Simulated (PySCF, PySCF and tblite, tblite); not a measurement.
# C8H11+: a path driven as rotation about a bond, and NMR exchange, part 2 of 2

PySCF and tblite. Atoms count from 0. Earlier steps stand in the parts before.

## 6. Shieldings, start: CAM-B3LYP/pcSseg-1

What the job is given:

```
{"job": {"kind": "nmr", "xc": "CAM-B3LYP", "basis": "pcSseg-1", "pop": false}, "charge": 1, "multiplicity": 1}
C     -0.945058    -1.139280     1.025174
C     -0.729271     0.089706     0.573562
C     -1.095886     1.335057     1.304339
C     -0.102311     0.330871    -0.834355
C     -0.575309    -0.616468    -1.927831
C      1.223304     0.117063    -0.347474
C      2.363507     0.537988     0.361412
C      2.301041    -0.743085    -0.067395
H     -1.469673    -1.298731     1.951923
H     -0.660167    -2.027100     0.488868
H     -1.884042     1.864360     0.769208
H     -1.457372     1.101868     2.301821
H     -0.246080     2.010155     1.391910
H     -0.286248     1.372156    -1.107939
H     -1.658515    -0.577691    -1.999021
H     -0.158829    -0.307702    -2.883332
H     -0.275280    -1.642039    -1.737732
H      2.895878     1.309652     0.870094
H      2.750507    -1.707531    -0.140694
```

Standard output:

```text
coarse grid: 15512 points
cycle   1  E = -310.7486423401  dE =  1.718e+00  |g| = 3.961e-01  |ddm| = 3.836e+00
cycle   2  E = -310.7648306520  dE = -1.619e-02  |g| = 3.656e-01  |ddm| = 1.006e+00
cycle   3  E = -310.7970660094  dE = -3.224e-02  |g| = 6.411e-02  |ddm| = 3.712e-01
cycle   4  E = -310.7977761052  dE = -7.101e-04  |g| = 3.988e-02  |ddm| = 9.353e-02
cycle   5  E = -310.7981680334  dE = -3.919e-04  |g| = 3.788e-03  |ddm| = 3.829e-02
cycle   6  E = -310.7981718555  dE = -3.822e-06  |g| = 2.010e-03  |ddm| = 6.823e-03
final grid: 148760 points
cycle   7  E = -310.8681985071  dE = -3.949e-05  |g| = 5.102e-03  |ddm| = 2.422e-02
cycle   8  E = -310.8682000941  dE = -1.587e-06  |g| = 4.553e-03  |ddm| = 8.954e-03
cycle   9  E = -310.8682051765  dE = -5.082e-06  |g| = 7.256e-04  |ddm| = 4.217e-03
cycle  10  E = -310.8682052933  dE = -1.168e-07  |g| = 2.018e-04  |ddm| = 7.086e-04
cycle  11  E = -310.8682053025  dE = -9.202e-09  |g| = 6.679e-05  |ddm| = 2.516e-04
cycle  12  E = -310.8682053037  dE = -1.178e-09  |g| = 1.056e-05  |ddm| = 7.429e-05
cycle  13  E = -310.8682053037  dE = -4.127e-11  |g| = 4.963e-06  |ddm| = 1.894e-05
converged SCF energy = -310.8682053037

GIAO shielding tensors (ppm)
atom      isotropic    diamagn.    paramagn.     s11        s22        s33       span
  0 C       40.921     253.493    -212.572    -83.657     46.609    159.813    243.470
  1 C       29.973     266.397    -236.425    -86.222     38.395    137.744    223.966
  2 C      158.655     244.147     -85.492    137.377    152.829    185.758     48.381
  3 C      136.430     248.200    -111.770    117.576    124.574    167.140     49.564
  4 C      166.142     244.055     -77.913    154.717    158.470    185.239     30.522
  5 C      -10.270     251.779    -262.049   -161.473    -63.196    193.858    355.330
  6 C       16.331     256.056    -239.726   -102.739    -46.428    198.159    300.898
  7 C       12.724     256.754    -244.030   -110.043    -52.678    200.892    310.935
  8 H       25.361      30.620      -5.259     22.372     24.312     29.400      7.028
  9 H       25.730      32.953      -7.223     21.245     24.655     31.291     10.045
 10 H       29.105      28.296       0.809     25.361     27.356     34.598      9.237
 11 H       29.417      28.983       0.433     25.116     27.328     35.806     10.690
 12 H       29.837      30.384      -0.546     25.620     29.108     34.785      9.165
 13 H       27.489      31.986      -4.497     22.928     27.550     31.989      9.061
 14 H       29.578      28.855       0.723     25.319     27.555     35.861     10.542
 15 H       29.708      27.616       2.092     25.176     26.954     36.995     11.819
 16 H       29.622      30.353      -0.731     25.503     28.054     35.310      9.807
 17 H       22.027      31.342      -9.315     19.676     22.176     24.230      4.554
 18 H       21.861      31.481      -9.620     19.055     22.142     24.387      5.332
```

Wall time 1.8 min (1 thread of Intel Xeon at 2.50GHz, shared host); peak memory 1 GiB.

Key values: HOMO -13.08 eV, LUMO -5.30 eV.

## 7. Shieldings, saddle of leg 1: CAM-B3LYP/pcSseg-1

What the job is given:

```
{"job": {"kind": "nmr", "xc": "CAM-B3LYP", "basis": "pcSseg-1", "pop": false}, "charge": 1, "multiplicity": 1}
C     -0.806032    -0.817455     1.489618
C     -0.793555     0.253643     0.715149
C     -1.601810     1.483187     0.965888
C      0.052511     0.314741    -0.551662
C     -0.523343    -0.637073    -1.642810
C      1.415191    -0.084442    -0.354271
C      2.395782    -0.763179     0.373449
C      2.745258    -0.132730    -0.781339
H     -1.418003    -0.860547     2.371974
H     -0.226987    -1.699987     1.275140
H     -2.251518     1.695077     0.117576
H     -2.219912     1.360352     1.849370
H     -0.954244     2.346999     1.114417
H      0.036479     1.324282    -0.981502
H     -1.549877    -0.336540    -1.832100
H      0.041340    -0.565541    -2.568268
H     -0.524257    -1.664963    -1.292729
H      2.682107    -1.346230     1.221022
H      3.500869     0.130405    -1.488921
```

Standard output:

```text
coarse grid: 15512 points
cycle   1  E = -310.7511933350  dE =  1.690e+00  |g| = 3.895e-01  |ddm| = 3.836e+00
cycle   2  E = -310.7761498322  dE = -2.496e-02  |g| = 3.092e-01  |ddm| = 1.095e+00
cycle   3  E = -310.7995387824  dE = -2.339e-02  |g| = 5.437e-02  |ddm| = 3.582e-01
cycle   4  E = -310.8000109796  dE = -4.722e-04  |g| = 3.557e-02  |ddm| = 8.478e-02
cycle   5  E = -310.8003191809  dE = -3.082e-04  |g| = 3.765e-03  |ddm| = 3.443e-02
cycle   6  E = -310.8003227872  dE = -3.606e-06  |g| = 1.734e-03  |ddm| = 6.432e-03
final grid: 148760 points
cycle   7  E = -310.8701330197  dE = -3.911e-05  |g| = 5.229e-03  |ddm| = 2.311e-02
cycle   8  E = -310.8701345185  dE = -1.499e-06  |g| = 4.732e-03  |ddm| = 8.586e-03
cycle   9  E = -310.8701399779  dE = -5.459e-06  |g| = 7.340e-04  |ddm| = 4.260e-03
cycle  10  E = -310.8701401012  dE = -1.233e-07  |g| = 1.928e-04  |ddm| = 7.023e-04
cycle  11  E = -310.8701401093  dE = -8.171e-09  |g| = 5.875e-05  |ddm| = 2.476e-04
cycle  12  E = -310.8701401102  dE = -8.885e-10  |g| = 9.905e-06  |ddm| = 6.960e-05
converged SCF energy = -310.8701401102

GIAO shielding tensors (ppm)
atom      isotropic    diamagn.    paramagn.     s11        s22        s33       span
  0 C       59.921     254.632    -194.711    -55.549     76.426    158.886    214.435
  1 C       28.960     263.328    -234.368    -97.935     38.853    145.961    243.897
  2 C      158.860     243.239     -84.379    139.698    151.731    185.150     45.452
  3 C      141.799     247.228    -105.429    121.945    139.855    163.599     41.654
  4 C      157.294     245.413     -88.119    132.146    156.644    183.091     50.945
  5 C      -23.955     249.179    -273.133   -191.300    -68.149    187.585    378.885
  6 C        2.457     253.663    -251.206   -117.812    -75.350    200.532    318.345
  7 C        2.176     261.343    -259.167   -117.635    -73.966    198.129    315.764
  8 H       25.558      30.626      -5.068     23.165     24.143     29.367      6.202
  9 H       26.084      34.181      -8.098     21.852     25.344     31.055      9.203
 10 H       29.454      28.177       1.277     25.389     28.336     34.637      9.249
 11 H       29.281      28.019       1.262     24.967     27.667     35.210     10.243
 12 H       29.731      28.466       1.265     25.873     28.038     35.281      9.408
 13 H       27.625      31.662      -4.037     23.225     27.788     31.862      8.637
 14 H       29.194      29.208      -0.014     25.210     27.409     34.963      9.752
 15 H       30.065      29.087       0.978     25.335     27.553     37.306     11.971
 16 H       30.347      30.418      -0.071     26.150     29.520     35.371      9.221
 17 H       21.412      30.520      -9.108     17.757     21.646     24.833      7.075
 18 H       21.417      32.137     -10.720     18.399     22.012     23.840      5.440
```

Run time: 1.8 min. Hardware: 1 thread of Intel Xeon at 2.50GHz, shared host; peak memory 1 GiB.

Key values: HOMO -12.58 eV, LUMO -5.60 eV.

## 8. Barriers, rates and exchange

What the job is given:

```
{"job": {"smiles": "C=C(C)C(C)[c+]1cc1", "charge": 1, "mult": 1, "motion": "rotation", "what": "aryl alkyl", "atoms": [5, 3], "drives": [{"terms": [["t", [6, 5, 3, 1], 0.16666666666666666], ["t", [6, 5, 3, 4], 0.16666666666666666], ["t", [6, 5, 3, 13], 0.16666666666666666], ["t", [7, 5, 3, 1], 0.16666666666666666], ["t", [7, 5, 3, 4], 0.16666666666666666], ["t", [7, 5, 3, 13], 0.16666666666666666]], "by": 180, "n": 12}], "study": "path", "level": {"kind": "nmr", "xc": "CAM-B3LYP", "basis": "pcSseg-1"}, "fields": [300, 600, 800], "first": 0, "seed": 546, "kind": "path"}, "charge": 1, "multiplicity": 1}
C     -0.945058    -1.139280     1.025174
C     -0.729271     0.089706     0.573562
C     -1.095886     1.335057     1.304339
C     -0.102311     0.330871    -0.834355
C     -0.575309    -0.616468    -1.927831
C      1.223304     0.117063    -0.347474
C      2.363507     0.537988     0.361412
C      2.301041    -0.743085    -0.067395
H     -1.469673    -1.298731     1.951923
H     -0.660167    -2.027100     0.488868
H     -1.884042     1.864360     0.769208
H     -1.457372     1.101868     2.301821
H     -0.246080     2.010155     1.391910
H     -0.286248     1.372156    -1.107939
H     -1.658515    -0.577691    -1.999021
H     -0.158829    -0.307702    -2.883332
H     -0.275280    -1.642039    -1.737732
H      2.895878     1.309652     0.870094
H      2.750507    -1.707531    -0.140694
```

Standard output:

```text
stationary points (kcal/mol above the start)
  n  kind          group   xTB      DFT    lowest mode
  0  minimum      C1       0.00     0.00      58.7
  1  saddle       C1       3.66    -0.98     -43.6
  2  minimum      C1       0.00     0.00      58.1

GFN2-xTB energies: T/K, barrier G, reaction G (kcal/mol), k forward, k back (1/s)
 150.00     3.62    -0.00   3.29e+07   3.28e+07
 200.00     3.69    -0.00   7.69e+08   7.66e+08
 250.00     3.78    -0.00   5.12e+09    5.1e+09
 298.15     3.89    -0.00   1.74e+10   1.74e+10
 350.00     4.02    -0.00   4.47e+10   4.46e+10
 400.00     4.17    -0.00   8.81e+10   8.78e+10
 500.00     4.49    -0.00   2.28e+11   2.27e+11

CAM-B3LYP/pcSseg-1 + D3(BJ) energies: T/K, barrier G, reaction G (kcal/mol), k forward, k back (1/s)
 150.00    -1.02    -0.00   1.93e+14   1.92e+14
 200.00    -0.95    -0.00   9.17e+13   9.13e+13
 250.00    -0.86    -0.00    5.9e+13   5.87e+13
 298.15    -0.75    -0.00   4.43e+13   4.41e+13
 350.00    -0.62    -0.00   3.56e+13   3.55e+13
 400.00    -0.48    -0.00   3.04e+13   3.03e+13
 500.00    -0.16    -0.00   2.44e+13   2.43e+13
```

Barriers by level (kcal/mol; entropies in cal/(mol K)). Zero-point and thermal terms come from xTB in every row. ΔG‡ leaves symmetry out; the rate counts equivalent paths (a factor of 2); effective ΔG‡, where given, is the barrier that would give that rate by Eyring's equation alone:

```tsv
level	ΔE‡	with zero-point	ΔH‡	ΔS‡	ΔG‡ (298 K)	ΔE of reaction	k at 298 K (1/s)	effective ΔG‡
GFN2-xTB	3.66	3.55	3.11	-2.6	3.89	0.00	1.7e+10	3.48
CAM-B3LYP/pcSseg-1 + D3(BJ)	-0.99	-1.09	-1.54	-2.6	-0.75	0.00	–	–
```

Where the barrier is not positive, the rates in the log have no meaning.

## 9. Nudged elastic band

What the job is given:

```
{"job": {"images": 3, "climb": false, "steps": 60, "xc": "GFN2-xTB", "basis": "xTB", "kind": "neb"}, "charge": 1, "multiplicity": 1}
C     -0.945058    -1.139280     1.025174
C     -0.729271     0.089706     0.573562
C     -1.095886     1.335057     1.304339
C     -0.102311     0.330871    -0.834355
C     -0.575309    -0.616468    -1.927831
C      1.223304     0.117063    -0.347474
C      2.363507     0.537988     0.361412
C      2.301041    -0.743085    -0.067395
H     -1.469673    -1.298731     1.951923
H     -0.660167    -2.027100     0.488868
H     -1.884042     1.864360     0.769208
H     -1.457372     1.101868     2.301821
H     -0.246080     2.010155     1.391910
H     -0.286248     1.372156    -1.107939
H     -1.658515    -0.577691    -1.999021
H     -0.158829    -0.307702    -2.883332
H     -0.275280    -1.642039    -1.737732
H      2.895878     1.309652     0.870094
H      2.750507    -1.707531    -0.140694
```

Standard output:

```text
image   E - E0 / eV
  0       0.0000
  1       0.1948
  2       0.0000
```

This input is unsound on purpose: too few images.

The highest point is number 1, 4.5 kcal/mol above the first.

## 10. Results

The summary covers parts 1 to 2.

| quantity | value |
| --- | --- |
| barrier (GFN2-xTB) | ΔE‡ 3.7 kcal/mol |
| xTB's saddle at CAM-B3LYP/pcSseg-1 + D3(BJ) | -1.0 kcal/mol from the start, -1.1 with zero-point energy |

On the xTB geometries CAM-B3LYP/pcSseg-1 + D3(BJ) finds no proper saddle: the saddle lies below the start, so these points are not stationary on its surface, or the level is too crude. No rate or coalescence follows from it.
